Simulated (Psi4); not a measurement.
# UHF/6-311+G(d,p) (ints tolerance 1e-06, sweep point 3) run of SiHCl2O (SMILES [O][SiH](Cl)Cl)

What is the vertical doublet–quartet gap of SiHCl2O at UHF/6-311+G** (ints tolerance 1e-06, sweep point 3)? 

Program for the calculation: Psi4 1.11.

4 further runs of the same task are left out: 4 set aside as unsound or not needed.

### 1 The molecule

The species is SiHCl2O (5 atoms), meant as a doublet with charge 0. SMILES: `[O][SiH](Cl)Cl`. The shape is that of a PBE0-D4/def2-TZVP optimisation.

Bond lengths: O1–Si2 1.649 Å, Si2–Cl3 2.028 Å, Si2–Cl4 2.028 Å, Si2–H5 1.479 Å. Angles: O1–Si2–Cl3 111.9°, O1–Si2–Cl4 111.9°, Cl3–Si2–Cl4 108.4°, O1–Si2–H5 101.4°, Cl3–Si2–H5 111.6°, Cl4–Si2–H5 111.6°.

### 2 A single-point energy at UHF/6-311+G(d,p) (ints tolerance 1e-06, sweep point 3)

input.in reads:

```
memory 1.6 GB

molecule geom {
  0 2
  O      0.17404378    -1.35871308     2.86690350
  Si     0.15930391    -0.07558904     0.02815692
  Cl    -0.98964957     3.58027512     0.11489535
  Cl    -2.10156442    -1.99573976    -2.39957423
  H      2.85197467    -0.28931707    -0.68842723
  units bohr
  symmetry c1
}

set reference uhf
set puream true
set scf_type direct
set ints_tolerance 1e-06
set maxiter 100

e, wfn = energy("hf/6-311+G**", return_wfn=True)
```

Launch:

```sh
psi4 -i input.in -o input.out -n 1
```

input.out, shortened:

```text
[...]
  Running in c1 symmetry.
[...]
  Nuclear repulsion =  266.665462402064918
[...]
  Multiplicity = 2
[...]
  Nalpha       = 29
  Nbeta        = 28
[...]
    Number of basis functions: 118
[...]
   @DF-UHF iter   1: -1283.13828622180881   -3.21096e-01   5.68274e-03 ADIIS/DIIS
[...]
   @UHF iter  16: -1283.50861065555523   -1.04447e-07   6.80236e-07 DIIS
[...]
   @S^2 Observed:                7.562911931E-01
[...]
    Orbital Energies [Eh]
    ---------------------
    Alpha Occupied:
       1A   -104.859048     2A   -104.859041     3A    -68.907215
       4A    -20.658235     5A    -10.587013     6A    -10.587004
       7A     -8.055160     8A     -8.055152     9A     -8.052506
      10A     -8.052498    11A     -8.052422    12A     -8.052415
      13A     -6.246002    14A     -4.353917    15A     -4.353843
      16A     -4.352614    17A     -1.412520    18A     -1.148015
      19A     -1.118745    20A     -0.751963    21A     -0.703000
      22A     -0.630853    23A     -0.626314    24A     -0.570707
      25A     -0.554165    26A     -0.514746    27A     -0.493746
      28A     -0.489267    29A     -0.479244
    Alpha Virtual:
[...]
  @UHF Final Energy: -1283.50861065555523
   => Energetics <=
    Nuclear Repulsion Energy =            266.6654624020649180
    One-Electron Energy =               -2306.1809188145166445
    Two-Electron Energy =                 756.0068457568963822
    Total Energy =                      -1283.5086106555554579
  UHF NO Occupations:
  HONO-2 :   27  A 1.9992592
  HONO-1 :   28  A 1.9986135
[...]
 Multipole Moments:
 ------------------------------------------------------------------------------------
     Multipole            Electronic (a.u.)      Nuclear  (a.u.)        Total (a.u.)
 ------------------------------------------------------------------------------------
 L = 1.  Multiply by 2.5417464519 to convert [e a0] to [Debye]
 Dipole X            :         -2.1519815            2.5234885            0.3715069
 Dipole Y            :          0.8477434           -0.7906295            0.0571138
 Dipole Z            :         -0.9285354            0.6373724           -0.2911631
 Magnitude           :                                                    0.4754528
[...]
```

It took 7.8 s on 1 thread of Intel Xeon Platinum 8375C at 2.90GHz (Ice Lake), shared host; peak memory 0.25 GiB.

### 3 The quartet, same level

calc.inp reads:

```
memory 1.6 GB

molecule mol {
  0 4
  O      0.17404378    -1.35871308     2.86690350
  Si     0.15930391    -0.07558904     0.02815692
  Cl    -0.98964957     3.58027512     0.11489535
  Cl    -2.10156442    -1.99573976    -2.39957423
  H      2.85197467    -0.28931707    -0.68842723
  units bohr
  symmetry c1
}

set basis 6-311+G**
set reference uhf
set puream true
set scf_type direct
set ints_tolerance 1e-06
set maxiter 100

energy("hf")
print_variables()
```

Launch:

```sh
psi4 -i calc.inp -o calc.out -n 1
```

calc.out, shortened:

```text
[...]
  Running in c1 symmetry.
[...]
  Nuclear repulsion =  266.665462402064918
[...]
  Multiplicity = 4
[...]
  Nalpha       = 30
  Nbeta        = 27
[...]
    Number of basis functions: 118
[...]
   @DF-UHF iter   1: -1282.81307245140465    4.11798e-03   5.66542e-03 ADIIS/DIIS
[...]
   @UHF iter  29: -1283.18826030501396   -9.84815e-08   7.31081e-07 DIIS
[...]
   @S^2 Observed:                3.780757487E+00
[...]
    Orbital Energies [Eh]
    ---------------------
    Alpha Occupied:
       1A   -104.914910     2A   -104.914784     3A    -68.837941
       4A    -20.644629     5A    -10.643248     6A    -10.643122
       7A     -8.121007     8A     -8.120873     9A     -8.107416
      10A     -8.107292    11A     -8.104006    12A     -8.103884
      13A     -6.190309    14A     -4.295660    15A     -4.293389
      16A     -4.289420    17A     -1.400096    18A     -1.214367
      19A     -1.191490    20A     -0.769650    21A     -0.700155
      22A     -0.651078    23A     -0.639252    24A     -0.602995
      25A     -0.589987    26A     -0.565521    27A     -0.564305
      28A     -0.536590    29A     -0.509697    30A     -0.147655
    Alpha Virtual:
[...]
  @UHF Final Energy: -1283.18826030501396
   => Energetics <=
    Nuclear Repulsion Energy =            266.6654624020649180
    One-Electron Energy =               -2305.3027429735439000
    Two-Electron Energy =                 755.4490202664651406
    Total Energy =                      -1283.1882603050139551
  UHF NO Occupations:
  HONO-2 :   28  A 1.0000000
  HONO-1 :   29  A 1.0000000
[...]
 Multipole Moments:
 ------------------------------------------------------------------------------------
     Multipole            Electronic (a.u.)      Nuclear  (a.u.)        Total (a.u.)
 ------------------------------------------------------------------------------------
 L = 1.  Multiply by 2.5417464519 to convert [e a0] to [Debye]
 Dipole X            :         -2.6005780            2.5234885           -0.0770895
 Dipole Y            :          0.9616422           -0.7906295            0.1710127
 Dipole Z            :         -0.9857771            0.6373724           -0.3484047
 Magnitude           :                                                    0.3956943
[...]
```

Run time: 7.8 s. Hardware: 1 thread of Intel Xeon Platinum 8375C at 2.90GHz (Ice Lake), shared host; peak memory 0.25 GiB.

### 4 Results

Level: UHF/6-311+G** (ints tolerance 1e-06, sweep point 3).

| quantity | value |
| --- | --- |
| doublet: total energy | -1283.50861 Eh |
| doublet: dipole moment | 1.21 D |
| doublet: HOMO energy (highest over α and β) | -12.99 eV |
| doublet: LUMO energy (lowest over α and β) | 0.25 eV |
| doublet: ⟨S²⟩ | 0.756 |
| quartet: total energy | -1283.18826 Eh |
| quartet: dipole moment | 1.01 D |
| quartet: HOMO energy (highest over α and β) | -4.02 eV |
| quartet: ⟨S²⟩ | 3.781 |
| vertical energy of the quartet above the doublet | 8.717 eV |

**Reading.** At this shape the quartet lies 8.72 eV (201 kcal/mol) above the doublet.
